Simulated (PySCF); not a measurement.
# One shape, several levels: CH5BClN (SMILES CNBCl)

Aim: a comparison of 3 runs (B2PLYP/def2-SVP, M06-L/def2-SVP, TPSS/def2-SVP) of CH5BClN. 

The results are computed with PySCF 2.14.0.

1 further run of the same task is left out (set aside as unsound or not needed).

## 1. The molecule

CH5BClN has 9 atoms, charge 0, and is taken as a singlet. SMILES: `CNBCl`. Geometry: relaxed at PBE0-D4/def2-TZVP. This is one conformer, not always the lowest.

Bond lengths: C1–N2 1.445 Å, N2–B3 1.381 Å, B3–Cl4 1.771 Å, C1–H5 1.094 Å, C1–H6 1.094 Å, C1–H7 1.090 Å, N2–H8 1.009 Å, B3–H9 1.192 Å. Some angles: C1–N2–B3 126.0°, N2–B3–Cl4 119.6°, C1–N2–H8 115.0°, B3–N2–H8 119.0°, N2–C1–H5 111.4°, N2–C1–H6 111.4°, N2–C1–H7 109.2°, N2–B3–H9 121.5°, Cl4–B3–H9 118.9°, H5–C1–H6 108.3°.

## 2. The energy at B2PLYP/def2-SVP (run 1)

File run.py:

```python
# CNBCl
from pyscf import gto, dft, mp

system = gto.M(
    atom=[
    ('C', (0.510100, 0.482100, -0.973400)),
    ('N', (-0.407900, -0.226000, -0.111700)),
    ('B', (-0.261100, -0.415200, 1.248200)),
    ('Cl', (-1.495300, -1.314500, 2.144800)),
    ('H', (0.907000, -0.170400, -1.756500)),
    ('H', (0.027900, 1.338900, -1.452800)),
    ('H', (1.346700, 0.849900, -0.380000)),
    ('H', (-1.220500, -0.605500, -0.573900)),
    ('H', (0.681600, 0.014200, 1.838200)),
],
    basis='def2-svp',
    max_memory=1860,
    verbose=3,
)

mf = dft.RKS(system)
mf.xc = '0.53*HF + 0.47*B88, 0.73*LYP'
mf.grids.level = 5
mf.conv_tol = 1e-10
mf.kernel()
if not mf.converged:
    mf = mf.newton().run(mf.mo_coeff, mf.mo_occ)

pt = mp.MP2(mf, frozen=8).run()
e_tot = mf.e_tot + 0.27 * pt.e_corr
print('PT2 part  %.8f' % (0.27 * pt.e_corr))
print('Final energy', e_tot)
```

Command:

```console
$ OMP_NUM_THREADS=1 python run.py
```

The log of the run:

```text
converged SCF energy = -580.304276850747
E(RMP2) = -580.952207219101  E_corr = -0.647930368354366
E(SCS-RMP2) = -580.945341369645  E_corr = -0.6410645188984
PT2 part  -0.17494120
Final energy -580.4792180502026
```

Wall time 16 s (1 thread of Intel Xeon Platinum 8223CL at 3.00GHz (Skylake/Cascade Lake), shared host); peak memory 0.43 GiB.

## 3. A single-point energy at M06-L/def2-SVP (run 2)

File calc.py:

```python
from pyscf import gto, dft

molecule = gto.Mole()
molecule.atom = '''
C    0.510100   0.482100  -0.973400
N   -0.407900  -0.226000  -0.111700
B   -0.261100  -0.415200   1.248200
Cl  -1.495300  -1.314500   2.144800
H    0.907000  -0.170400  -1.756500
H    0.027900   1.338900  -1.452800
H    1.346700   0.849900  -0.380000
H   -1.220500  -0.605500  -0.573900
H    0.681600   0.014200   1.838200
'''
molecule.max_memory = 1860
molecule.spin = 0
molecule.basis = 'def2-svp'
molecule.charge = 0
molecule.verbose = 3
molecule.build()

mf = dft.RKS(molecule, xc='m06-l')
mf.grids.level = 5
mf.conv_tol = 1e-10
mf.kernel()
if not mf.converged:
    mf = mf.newton().run(mf.mo_coeff, mf.mo_occ)

e_tot = mf.e_tot
print('Final energy', e_tot)
```

Command:

```console
$ OMP_NUM_THREADS=1 python calc.py
```

The log of the run:

```text
converged SCF energy = -580.754467533224
Final energy -580.7544675332242
```

Wall time 25 s (1 thread of Intel Xeon Platinum 8223CL at 3.00GHz (Skylake/Cascade Lake), shared host); peak memory 0.45 GiB.

## 4. The energy at TPSS/def2-SVP (run 3)

File job.py:

```python
from pyscf import gto, dft

system = gto.Mole()
system.atom = '''
C    0.510100   0.482100  -0.973400
N   -0.407900  -0.226000  -0.111700
B   -0.261100  -0.415200   1.248200
Cl  -1.495300  -1.314500   2.144800
H    0.907000  -0.170400  -1.756500
H    0.027900   1.338900  -1.452800
H    1.346700   0.849900  -0.380000
H   -1.220500  -0.605500  -0.573900
H    0.681600   0.014200   1.838200
'''
system.basis = 'def2-svp'
system.verbose = 3
system.charge = 0
system.max_memory = 1860
system.build()

mf = dft.RKS(system, xc='tpss')
mf.conv_tol = 1e-10
mf.grids.level = 5
mf.kernel()
if not mf.converged:
    mf = mf.newton().run(mf.mo_coeff, mf.mo_occ)

etot = mf.e_tot
print('E(%s) = %.9f' % ('TPSS', etot))
```

Command:

```console
$ OMP_NUM_THREADS=1 python job.py
```

The log of the run:

```text
converged SCF energy = -580.81158611952
E(TPSS) = -580.811586120
```

It took 27 s on 1 thread of Intel Xeon Platinum 8223CL at 3.00GHz (Skylake/Cascade Lake), shared host; peak memory 0.45 GiB.

## 5. All runs side by side

| run | level | frozen core orbitals | energy (Eh) | dipole moment (D) | HOMO energy (eV) | LUMO energy (eV) | wall time |
| --- | --- | --- | --- | --- | --- | --- | --- |
| 1 | B2PLYP/def2-SVP | 8 | -580.479218 | 2.84 | -8.82 | 2.03 | 16 s |
| 2 | M06-L/def2-SVP | – | -580.754468 | 2.96 | -6.65 | -0.03 | 25 s |
| 3 | TPSS/def2-SVP | – | -580.811586 | 2.94 | -6.42 | -0.18 | 27 s |

## 6. Outcome

| quantity | value |
| --- | --- |
| run 3: total energy | -580.81159 Eh |
| run 3: dipole moment | 2.94 D |
| run 3: HOMO energy | -6.42 eV |
| run 3: LUMO energy | -0.18 eV |
| run 3: HOMO–LUMO gap | 6.24 eV |

What this shows: The dipole moment (its size) runs from 2.84 D (B2PLYP/def2-SVP) to 2.96 D (M06-L/def2-SVP). A double hybrid's value is that of its SCF part. The HOMO–LUMO gap runs from 6.24 eV (TPSS/def2-SVP) to 10.86 eV (B2PLYP/def2-SVP). Totals of different functionals can't be ranked against each other. All runs together took 68 s, the longest 27 s.
